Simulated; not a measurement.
# Ni3BPt: magnetic order and moments, part 4 of 4

Aim, for Ni3BPt: relax the cell, then find which magnetic order is lowest.

DFT PBE, scalar-relativistic, plane waves, PAW for the base; runs at other levels say so in their headings and inputs. The steps go on from the part before. Steps at another level of theory say so in their titles or inputs.

**10. Start: large parallel starting moments, with r2SCAN**

input.yaml

```yaml
crystal:
  lattice:
    - [3.8400389662, 0.0, 0.0]
    - [0.0, 3.8400389662, 0.0]
    - [0.0, 0.0, 3.8400389662]
  atoms:
    - { symbol: Pt, position: [0.0, 0.0, 0.0] }
    - { symbol: B, position: [0.5, 0.5, 0.5] }
    - { symbol: Ni, position: [0.5, 0.5, 0.0], spin: 2.5 }
    - { symbol: Ni, position: [0.5, 0.0, 0.5], spin: 2.5 }
    - { symbol: Ni, position: [0.0, 0.5, 0.5], spin: 2.5 }
basis:
  ecutwfc: 500
kpoints:
  mp_grid: { grid: [10, 10, 10] }
hamiltonian:
  xc: r2scan
scf:
  occupations: { method: gaussian, width: 0.1 }
  lower_state_search: "off"
output:
  forces: true
  stress: true
  eigenvalues: true
  populations: true
magnetization:
  spin_polarized: true
```

The run is started by

```console
dft run input.yaml --threads 1 --pin off --max-ram 2560MiB --backend cpu --events-out ev --progress --plain --runs-dir out
```

Log:

```text
Warning: RAYON_NUM_THREADS=1 ignored (pool sized by the plan → 1); use --threads N
Engine: dft, aarch64-unknown-linux-gnu
Pseudopotentials: kind: paw
Pseudopotential: Pt, paw, valence charge 18, recommended cutoff 500 eV (meta_gga), Pt.paw
Pseudopotential: B, paw, valence charge 3, recommended cutoff 500 eV (meta_gga), B.paw
Pseudopotential: Ni, paw, valence charge 18, recommended cutoff 500 eV (meta_gga), Ni.paw
Functional definition: r2SCAN
  parameter k0 = 0.174
  parameter k1 = 0.065
  parameter a1 = 4.9479
  exchange = r2scan_x(k0 = k0, k1 = k1, a1 = a1)
  correlation = r2scan_c
Crystal: 5 atoms, lattice volume = 56.625 Å³
Basis set: ecut = 500 eV, 1419 PW (Γ), exchange–correlation on 120×120×120 points (64 copies of the dense FFT grid, shifted against one another)
Bands: 50, of which v1, the nominal top of the filled ones, is band 38 counted from 1 (37 counted from 0)
Symmetry: 48 space group operations
Space group: Pm-3m (ITA 221), of the structure as read, at distance tolerance 3.8e-5 Å
Magnetic group: BNS 221.92 (UNI 1594), of the structure as read, at distance tolerance 3.8e-5 Å
k-points: 56 of 1000
Non-local potential: Pt, projectors of the file, l = 0: 3, l = 1: 2, l = 2: 2, l = 3: 1
Non-local potential: B, projectors of the file, l = 0: 2, l = 1: 2, l = 2: 1
Non-local potential: Ni, projectors of the file, l = 0: 3, l = 1: 2, l = 2: 3, l = 3: 1
PAW form: soft (Blöchl's): semilocal exchange-correlation on the pseudo side does not see the compensation charge
PAW frozen core: Pt, regenerated for the run's functional (the file was generated under x = pbe(κ = 0.804, μ = 0.2195149727645171), c = pbe(β = 0.06672455060314922))
PAW frozen core: B, regenerated for the run's functional (the file was generated under x = pbe(κ = 0.804, μ = 0.2195149727645171), c = pbe(β = 0.06672455060314922))
PAW frozen core: Ni, regenerated for the run's functional (the file was generated under x = pbe(κ = 0.804, μ = 0.2195149727645171), c = pbe(β = 0.06672455060314922))
PAW one-centre angular grid: Pt, 590 points (default); XC on 160 Gauss nodes
PAW one-centre angular grid: B, 302 points (default); XC on 160 Gauss nodes
PAW one-centre angular grid: Ni, 590 points (default); XC on 160 Gauss nodes
Initial density: superposition of atomic densities (chi_scale 0.1, normalization cell)
Starting moments: Σ|m| = 7.5 μB on 3 of 5 sites
Initial wavefunctions: pseudopotential atomic-orbital guess
Functional: x = r2scan, c = r2scan; τ floored in thin density (d = 2e-4 eV/Å³)
SCF iter   1: F=-30180.003583 eV  HF=-30230.313094 eV  |F-HF|=5.03e1  |Δ(HF+E_count)|=         —  Δρ=2.86e-1 (↑1.35e-1 ↓2.86e-1)  dr2=5.84e1  dr2_τ=7.86e-1  dr2_m=1.83e1  M=1.812 μB ∫|m|=2.094 μB  β_m=0.30  ethr=3.10e-3  ⟨swp⟩=6.4  Hψ=20444  notcnv=0  defer=15
preconditioner: auto → Kerker (q_TF=auto, 2.859 Å⁻¹)  [metal: Δε(μ)=0.001 eV  Ē_g=11.509 eV  σ=0.100 eV  W_gap=0.01  n_scr=26 (ndim 8)  ℏωp=32.4 eV  f_vac=0.000  D(μ)=7.33/eV (n_scr^D=92)]
spin=Collinear: Kerker preconditioning applied to the charge; magnetization (m = ρ↑ − ρ↓) channel mixes plain (no charge-response kernel on spin).
SCF iter   2: F=-30222.325099 eV  HF=-30228.393807 eV  |F-HF|=6.07e0  |Δ(HF+E_count)|=    1.92e0  Δρ=1.26e-1 (↑1.26e-1 ↓3.70e-2)  dr2=7.04e0  dr2_τ=5.42e-1  dr2_m=2.35e0  M=3.505 μB ∫|m|=3.736 μB  β_m=0.30  ethr=3.10e-3  ⟨swp⟩=3.4  Hψ=11866  notcnv=0  defer=524  κ⁻¹=1.0e0(r=1)
SCF iter   3: F=-30227.269470 eV  HF=-30228.215787 eV  |F-HF|=9.46e-1  |Δ(HF+E_count)|=   1.78e-1  Δρ=9.80e-2 (↑6.84e-2 ↓9.80e-2)  dr2=1.99e0  dr2_τ=4.23e-2  dr2_m=3.43e0  M=2.708 μB ∫|m|=2.951 μB  β_m=0.30  ethr=3.10e-3  ⟨swp⟩=3.1  Hψ=10662  notcnv=0  defer=523  κ⁻¹=3.1e-2(r=2)
SCF iter   4: F=-30228.376209 eV  HF=-30228.364339 eV  |F-HF|=1.19e-2  |Δ(HF+E_count)|=   1.49e-1  Δρ=7.64e-2 (↑5.56e-2 ↓7.64e-2)  dr2=5.80e-1  dr2_τ=1.54e-2  dr2_m=2.21e0  M=2.448 μB ∫|m|=2.753 μB  β_m=0.30  ethr=2.65e-3  ⟨swp⟩=2.1  Hψ=6724  notcnv=0  defer=526  κ⁻¹=4.9e-4(r=3)
SCF iter   5: F=-30228.632759 eV  HF=-30228.533639 eV  |F-HF|=9.91e-2  |Δ(HF+E_count)|=   1.69e-1  Δρ=5.42e-2 (↑5.42e-2 ↓4.35e-2)  dr2=1.63e-1  dr2_τ=1.14e-2  dr2_m=1.21e0  M=2.340 μB ∫|m|=2.699 μB  β_m=0.30  ethr=7.73e-4  ⟨swp⟩=2.9  Hψ=8717  notcnv=0  defer=540  κ⁻¹=1.7e-5(r=4)
SCF iter   6: F=-30228.798134 eV  HF=-30228.648684 eV  |F-HF|=1.49e-1  |Δ(HF+E_count)|=   1.15e-1  Δρ=4.74e-2 (↑4.23e-2 ↓4.74e-2)  dr2=3.34e-2  dr2_τ=7.39e-3  dr2_m=1.04e0  M=2.072 μB ∫|m|=2.454 μB  β_m=0.30  ethr=2.17e-4  ⟨swp⟩=2.2  Hψ=9137  notcnv=0  defer=546  κ⁻¹=5.5e-6(r=5)
SCF iter   7: F=-30228.827133 eV  HF=-30228.744699 eV  |F-HF|=8.24e-2  |Δ(HF+E_count)|=   9.60e-2  Δρ=4.16e-2 (↑3.53e-2 ↓4.16e-2)  dr2=4.40e-2  dr2_τ=3.43e-3  dr2_m=7.64e-1  M=1.904 μB ∫|m|=2.293 μB  β_m=0.30  ethr=4.45e-5  ⟨swp⟩=1.6  Hψ=7357  notcnv=0  defer=546  κ⁻¹=6.9e-7(r=6)
SCF iter   8: F=-30228.881861 eV  HF=-30228.804648 eV  |F-HF|=7.72e-2  |Δ(HF+E_count)|=   5.99e-2  Δρ=3.18e-2 (↑3.18e-2 ↓3.12e-2)  dr2=3.80e-3  dr2_τ=2.20e-3  dr2_m=5.13e-1  M=1.795 μB ∫|m|=2.187 μB  β_m=0.94  ethr=4.45e-5  ⟨swp⟩=1.5  Hψ=6940  notcnv=0  defer=546
Mixer restart at iter 8: flushing history
spin-set hold released at iteration 8 (site moments contracting): the magnetisation degrees of freedom join the quasi-Newton model from the next iteration; the mixer history was flushed
SCF iter   9: F=-30228.896572 eV  HF=-30228.678697 eV  |F-HF|=2.18e-1  |Δ(HF+E_count)|=   1.26e-1  Δρ=7.96e-3 (↑7.18e-3 ↓7.96e-3)  dr2=4.56e-3  dr2_τ=3.30e-4  dr2_m=2.85e-2  M=1.661 μB ∫|m|=2.091 μB  β_m=1.20  ethr=5.07e-6  ⟨swp⟩=3.1  Hψ=10507  notcnv=0  defer=546  κ⁻¹=1.0e0(r=1)
SCF iter  10: F=-30228.916024 eV  HF=-30228.733380 eV  |F-HF|=1.83e-1  |Δ(HF+E_count)|=   5.47e-2  Δρ=4.27e-3 (↑3.92e-3 ↓4.27e-3)  dr2=2.85e-3  dr2_τ=2.46e-5  dr2_m=7.62e-3  M=1.549 μB ∫|m|=1.965 μB  β_m=1.20  ethr=5.07e-6  ⟨swp⟩=2.0  Hψ=9565  notcnv=0  defer=546  κ⁻¹=3.7e-3(r=2)
SCF iter  11: F=-30228.937460 eV  HF=-30228.835119 eV  |F-HF|=1.02e-1  |Δ(HF+E_count)|=   1.02e-1  Δρ=3.80e-3 (↑3.09e-3 ↓3.80e-3)  dr2=2.21e-3  dr2_τ=1.46e-5  dr2_m=5.29e-3  M=1.422 μB ∫|m|=1.783 μB  β_m=1.20  ethr=3.79e-6  ⟨swp⟩=2.0  Hψ=10004  notcnv=0  defer=546  κ⁻¹=6.0e-4(r=3)
SCF iter  12: F=-30228.959762 eV  HF=-30228.936227 eV  |F-HF|=2.35e-2  |Δ(HF+E_count)|=   1.01e-1  Δρ=1.75e-3 (↑1.74e-3 ↓1.75e-3)  dr2=5.47e-4  dr2_τ=9.87e-6  dr2_m=1.15e-3  M=1.216 μB ∫|m|=1.473 μB  β_m=1.20  ethr=2.94e-6  ⟨swp⟩=2.3  Hψ=10632  notcnv=0  defer=546  κ⁻¹=4.1e-4(r=4)
SCF iter  13: F=-30228.961704 eV  HF=-30228.947249 eV  |F-HF|=1.45e-2  |Δ(HF+E_count)|=   1.10e-2  Δρ=1.75e-3 (↑8.85e-4 ↓1.75e-3)  dr2=9.05e-4  dr2_τ=5.04e-6  dr2_m=6.58e-4  M=1.179 μB ∫|m|=1.411 μB  β_m=1.20  ethr=7.29e-7  ⟨swp⟩=2.0  Hψ=10433  notcnv=0  defer=546  κ⁻¹=2.7e-4(r=5)
SCF iter  14: F=-30228.964472 eV  HF=-30228.959786 eV  |F-HF|=4.69e-3  |Δ(HF+E_count)|=   1.25e-2  Δρ=9.99e-4 (↑4.71e-4 ↓9.99e-4)  dr2=3.39e-4  dr2_τ=1.40e-6  dr2_m=1.98e-4  M=1.118 μB ∫|m|=1.319 μB  β_m=1.20  ethr=7.29e-7  ⟨swp⟩=2.0  Hψ=9767  notcnv=0  defer=546  κ⁻¹=3.9e-5(r=6)
SCF iter  15: F=-30228.965747 eV  HF=-30228.965116 eV  |F-HF|=6.31e-4  |Δ(HF+E_count)|=   5.33e-3  Δρ=3.50e-4 (↑3.35e-4 ↓3.50e-4)  dr2=2.63e-5  dr2_τ=3.57e-7  dr2_m=4.64e-5  M=1.067 μB ∫|m|=1.248 μB  β_m=1.20  ethr=4.52e-7  ⟨swp⟩=2.1  Hψ=9866  notcnv=0  defer=546  κ⁻¹=1.3e-5(r=7)
SCF iter  16: F=-30228.965996 eV  HF=-30228.965946 eV  |F-HF|=4.96e-5  |Δ(HF+E_count)|=   8.30e-4  Δρ=2.95e-4 (↑2.95e-4 ↓1.17e-4)  dr2=2.63e-5  dr2_τ=2.52e-7  dr2_m=1.15e-5  M=1.039 μB ∫|m|=1.210 μB  β_m=1.20  ethr=3.51e-8  ⟨swp⟩=2.8  Hψ=10704  notcnv=0  defer=546  κ⁻¹=7.1e-6(r=8)
SCF iter  17: F=-30228.966043 eV  HF=-30228.966006 eV  |F-HF|=3.63e-5  |Δ(HF+E_count)|=   5.99e-5  Δρ=7.89e-5 (↑7.89e-5 ↓7.01e-5)  dr2=2.55e-6  dr2_τ=7.09e-8  dr2_m=8.72e-7  M=1.030 μB ∫|m|=1.199 μB  β_m=1.20  ethr=3.51e-8  ⟨swp⟩=2.0  Hψ=7782  notcnv=0  defer=546  κ⁻¹=1.6e-4(r=8)
SCF iter  18: F=-30228.966059 eV  HF=-30228.966054 eV  |F-HF|=5.23e-6  |Δ(HF+E_count)|=   4.75e-5  Δρ=4.47e-5 (↑4.38e-5 ↓4.47e-5)  dr2=7.19e-7  dr2_τ=1.98e-8  dr2_m=3.45e-7  M=1.022 μB ∫|m|=1.187 μB  β_m=1.20  ethr=3.40e-9  ⟨swp⟩=2.4  Hψ=9596  notcnv=0  defer=546  κ⁻¹=1.2e-4(r=8)
SCF iter  19: F=-30228.966061 eV  HF=-30228.966058 eV  |F-HF|=2.36e-6  |Δ(HF+E_count)|=   4.56e-6  Δρ=2.27e-5 (↑1.90e-5 ↓2.27e-5)  dr2=2.19e-7  dr2_τ=3.45e-9  dr2_m=1.51e-8  M=1.017 μB ∫|m|=1.180 μB  β_m=1.20  ethr=9.58e-10  ⟨swp⟩=2.8  Hψ=10481  notcnv=0  defer=546  κ⁻¹=1.3e-5(r=8)
SCF iter  20: F=-30228.966061 eV  HF=-30228.966061 eV  |F-HF|=1.79e-7  |Δ(HF+E_count)|=   2.55e-6  Δρ=2.28e-5 (↑2.28e-5 ↓1.32e-5)  dr2=3.46e-7  dr2_τ=3.30e-9  dr2_m=2.50e-8  M=1.019 μB ∫|m|=1.182 μB  β_m=1.20  ethr=1.33e-10  ⟨swp⟩=11.7  Hψ=31057  notcnv=0  κ⁻¹=1.7e-5(r=8)
iter 21 did not close the SCF: its close was put off for a magnetic moment that had not settled (scf_convergence_deferred on its scf_iter line)
SCF iter  21: F=-30228.966061 eV  HF=-30228.966061 eV  |F-HF|=8.45e-8  |Δ(HF+E_count)|=   2.71e-7  Δρ=8.83e-6 (↑5.72e-6 ↓8.83e-6)  dr2=6.84e-8  dr2_τ=7.63e-10  dr2_m=3.98e-9  M=1.019 μB ∫|m|=1.182 μB  β_m=1.20  ethr=1.33e-10  ⟨swp⟩=4.1  Hψ=22415  notcnv=0  κ⁻¹=2.1e-5(r=8)
SCF iter  22: F=-30228.966061 eV  HF=-30228.966061 eV  |F-HF|=3.16e-7  |Δ(HF+E_count)|=   2.51e-7  Δρ=4.51e-6 (↑4.25e-6 ↓4.51e-6)  dr2=1.74e-8  dr2_τ=1.78e-10  dr2_m=9.31e-10  M=1.018 μB ∫|m|=1.181 μB  β_m=1.20  ethr=9.12e-11  ⟨swp⟩=3.5  Hψ=21960  notcnv=0  κ⁻¹=8.2e-6(r=8)
iter 23 did not close the SCF: its close was put off for a magnetic moment that had not settled (scf_convergence_deferred on its scf_iter line)
SCF iter  23: F=-30228.966061 eV  HF=-30228.966061 eV  |F-HF|=3.09e-8  |Δ(HF+E_count)|=   3.33e-7  Δρ=5.87e-6 (↑2.73e-6 ↓5.87e-6)  dr2=6.52e-9  dr2_τ=9.34e-11  dr2_m=8.33e-9  M=1.019 μB ∫|m|=1.182 μB  β_m=1.20  ethr=2.32e-11  ⟨swp⟩=4.2  Hψ=18338  notcnv=0  κ⁻¹=2.9e-5(r=8)
SCF iter  24: F=-30228.966061 eV  HF=-30228.966061 eV  |F-HF|=7.76e-9  |Δ(HF+E_count)|=   3.42e-8  Δρ=3.48e-6 (↑1.49e-6 ↓3.48e-6)  dr2=4.22e-9  dr2_τ=3.42e-11  dr2_m=1.97e-9  M=1.019 μB ∫|m|=1.182 μB  ethr=8.70e-12  ⟨swp⟩=2.2  Hψ=18431  notcnv=0
SCF 1 converged in 24 iterations: F = -30228.966061 eV  dr2 = 4.22e-9
this state was not tested for a lower state beside it, because the mixer in use, unlike msr1, does not test its closes by its own steps (another_mixer; see scf.mixing.algorithm and scf.lower_state_search)
SCF converged after 24 iterations
Magnetization: 1.0188 μB (38.0094 up, 36.9906 down)
Absolute magnetization: 1.1828 μB (∫|ρ↑−ρ↓|, with the PAW one-centre terms)
Spin contamination: 0.0285 ħ² per cell (⟨S²⟩ above its minimum at these occupations)
Per-site moments (μB) at R_I (Å): [(0.23904508678151426, 1.1200685071209973), (-0.014403097090437404, 0.79200803677875), (0.27812919512103934, 0.79200803677875), (0.278129195121039, 0.79200803677875), (0.2781291951210395, 0.79200803677875)]
Free energy (F): -30228.966061 eV
Harris-Foulkes:  -30228.966061 eV  (|F-HF|=7.76e-9)
Internal energy: -30228.949370 eV  (E = F + TS)
E sigma→0 (E₀):  -30228.957716 eV
Entropy (-TS):   -0.016692 eV (-3.338 meV/atom)
Fermi energy:    17.336270 eV
--- Per-component energies (eV) ---
  E_band       = -1171.345862
  E_kinetic    = 1532.804884
  E_local      = -12781.215118  (includes V_loc(G=0)·N_el)
  E_nonlocal   = 2141.240547
  E_hartree    = 5302.956690
  E_xc         = -516.622669
  E_vxc        = -728.014584  (∫ρ·V_xc dr)
  E_paw        = -14497.595958  (= ΣΔE_a)
  E_vpaw       = -1991.635491  (= ΣTr[D̂ρ^β])
  E_aug_tail   = 0.000862  (compensation charges beyond the density's cutoff)
  E_vtau       = 49.554313  (kinetic-family band-sum trace: ∫τ·v_τ [+ j·A + Jᵃ·Aᵃ] dr)
  E_ewald      = -11409.368465
  E_core_change = -1.150142  (= ΣΔE_core)
  E_smearing   = -0.016692  (= −TS)
  E_closure    = 0.000000  (closes the sum)
  Σ components = -30228.966061   (vs F -30228.966061, Δ=0.00e0)
--- Forces (eV/Å), atoms counted from 1 ---
  atom   1  Pt    -0.00000000     0.00000000     0.00000000
  atom   2  B      0.00000000     0.00000000     0.00000000
  atom   3  Ni    -0.00000000    -0.00000000    -0.00000000
  atom   4  Ni    -0.00000000    -0.00000000     0.00000000
  atom   5  Ni     0.00000000     0.00000000     0.00000000
  max |Σ_I F_I| component: 4.21e-29 eV/Å
--- Stress (GPa, compression-positive) ---
       -5.583701      -0.000000      -0.000000
        0.000000      -5.583701       0.000000
        0.000000       0.000000      -5.583701
  P = ⅓ Tr σ = -5.5837 GPa (-55.837 kbar)
--- Band table (eV; the first three rows and the last of 112) ---
  k-point 0 ↑: bands = ["-89.7581", "-89.7473", "-89.7473", "-82.6038", "-48.9030", "-48.9030", "-48.9030", "-48.5627", "-48.5627", "-48.5627", "-48.5570", "-48.5570", "-48.5570", "-36.2453", "-36.2453", "-36.2453", "5.9050", "11.2316", "12.4264", "12.4264", "12.9378", "12.9378", "12.9378", "14.8097", "14.8097", "14.8097", "15.4695", "15.4695", "15.4695", "15.5323", "15.5323", "16.4310", "16.4310", "16.4310", "16.6466", "16.7635", "16.7635", "17.2416", "17.2416", "17.2416", "21.9053", "25.1201", "25.1201", "25.1201", "25.5679", "25.5679", "29.1626", "29.1626", "29.1626", "34.5379"]
  k-point 1 ↑: bands = ["-89.7578", "-89.7475", "-89.7473", "-82.6038", "-48.9029", "-48.9029", "-48.9027", "-48.5630", "-48.5626", "-48.5626", "-48.5572", "-48.5572", "-48.5571", "-36.2459", "-36.2453", "-36.2453", "5.9975", "11.2626", "12.4682", "12.4802", "12.9363", "12.9363", "12.9765", "14.7314", "14.7633", "14.8227", "14.8227", "15.2659", "15.2659", "15.5371", "15.8953", "16.4311", "16.6134", "16.6253", "16.6253", "16.7408", "16.8021", "17.2396", "17.2596", "17.2596", "21.9748", "24.5043", "25.1006", "25.1006", "25.4741", "26.3924", "29.0218", "29.1188", "29.1188", "34.3622"]
  k-point 2 ↑: bands = ["-89.7571", "-89.7482", "-89.7473", "-82.6038", "-48.9025", "-48.9025", "-48.9019", "-48.5637", "-48.5624", "-48.5624", "-48.5578", "-48.5578", "-48.5572", "-36.2473", "-36.2454", "-36.2454", "6.2647", "11.2562", "12.6028", "12.6297", "12.9289", "12.9289", "13.0887", "13.9358", "14.6309", "14.8165", "14.8165", "15.0149", "15.0149", "15.5472", "15.9103", "16.4313", "16.5038", "16.5976", "16.5976", "16.6965", "16.7358", "17.2345", "17.6317", "17.6317", "22.1320", "23.8532", "24.9343", "24.9343", "25.2272", "27.7253", "28.7325", "29.2226", "29.2226", "34.0059"]
  k-point 55 ↓: bands = ["-89.2873", "-89.2873", "-89.2873", "-82.4290", "-48.6774", "-48.5915", "-48.5915", "-48.0447", "-48.0447", "-48.0447", "-47.9942", "-47.9942", "-47.9942", "-36.0286", "-36.0286", "-36.0286", "9.9257", "10.6842", "10.6842", "10.6842", "13.2953", "13.8570", "13.8570", "13.8570", "14.9529", "14.9529", "15.3597", "15.3597", "15.3597", "16.7070", "16.7070", "16.7070", "16.7945", "16.7945", "16.7945", "17.0789", "17.0789", "17.0789", "17.5814", "17.5814", "20.7329", "20.7329", "20.7329", "21.4193", "32.2494", "32.2494", "32.2494", "33.5503", "35.1956", "35.1956"]
--- Löwdin populations: 5 sites ---
  site symbol       q [e]    m [muB]
     0     Pt     18.0473     0.2470
     1      B      3.9787    -0.0206
     2     Ni     17.4494     0.2756
     3     Ni     17.4494     0.2756
     4     Ni     17.4494     0.2756
  spilling = 0.008342 (of n_electrons = 75.000000)
```

Run time: 3.5 min. Hardware: 1 thread of Arm Neoverse N1, shared host; peak memory 0.66 GiB.

Read-out: -6045.7915 eV/atom at zero smearing, pressure -5.58 GPa and no gap on the mesh. Site moments in spheres: Pt +0.24, Ni +0.28 (×3) μB; cell moment 1.02 μB. The log warns that the state wasn't tested for a lower one.

**11. Which state is lowest with r2SCAN**

All runs keep the base geometry. Energies are extrapolated to zero smearing. Site moments are spin moments in atom-centred spheres that scale with the neighbour distance.

```csv
start,ends,energy above the lowest (meV/atom),site moments (μB),gap on the mesh (eV),pressure (GPa),CPU time
large parallel starting moments,ferromagnetic,0.00,"Pt +0.24, Ni +0.28 (×3)",metal,-5.6,3.5 min
no spin,non-magnetic (imposed),4.00,none,metal,-6.2,43 s
```

**12. What came out**

The summary covers parts 1 to 4. Changes of volume or cell count from the first structure of part 1.

```
                                                               quantity                                                                      value
                                                           relaxed cell  a = 3.840 Å, b = 3.840 Å, c = 3.840 Å, α = 90.00°, β = 90.00°, γ = 90.00°
                                                   space group (0.01 Å)                                                            Pm-3m (No. 221)
                                                                 volume                                                              11.32 Å³/atom
formation energy (elements from runs with the same settings, not shown)                                                              +0.02 eV/atom
                                                         magnetic state                                  non-magnetic from all starts in the table
                                               lowest state with r2SCAN                   ferromagnetic; moments Pt +0.24, Ni +0.28 (×3) μB; metal
```

**Reading.** Relaxation raised the volume by 5.0 %. Lowest with r2SCAN: the ferromagnetic state (site moments Pt +0.24, Ni +0.28 (×3) μB); the best non-magnetic state lies 4.00 meV/atom higher. The smearing term, up to 5.53 meV/atom, is not small against this difference, so the figure hangs on smearing and mesh. Only these starts were tried, so a lower state is not ruled out. Other magnetic orders or occupations could lie lower; they were not searched in full. The runs treat Pt without spin-orbit coupling. 
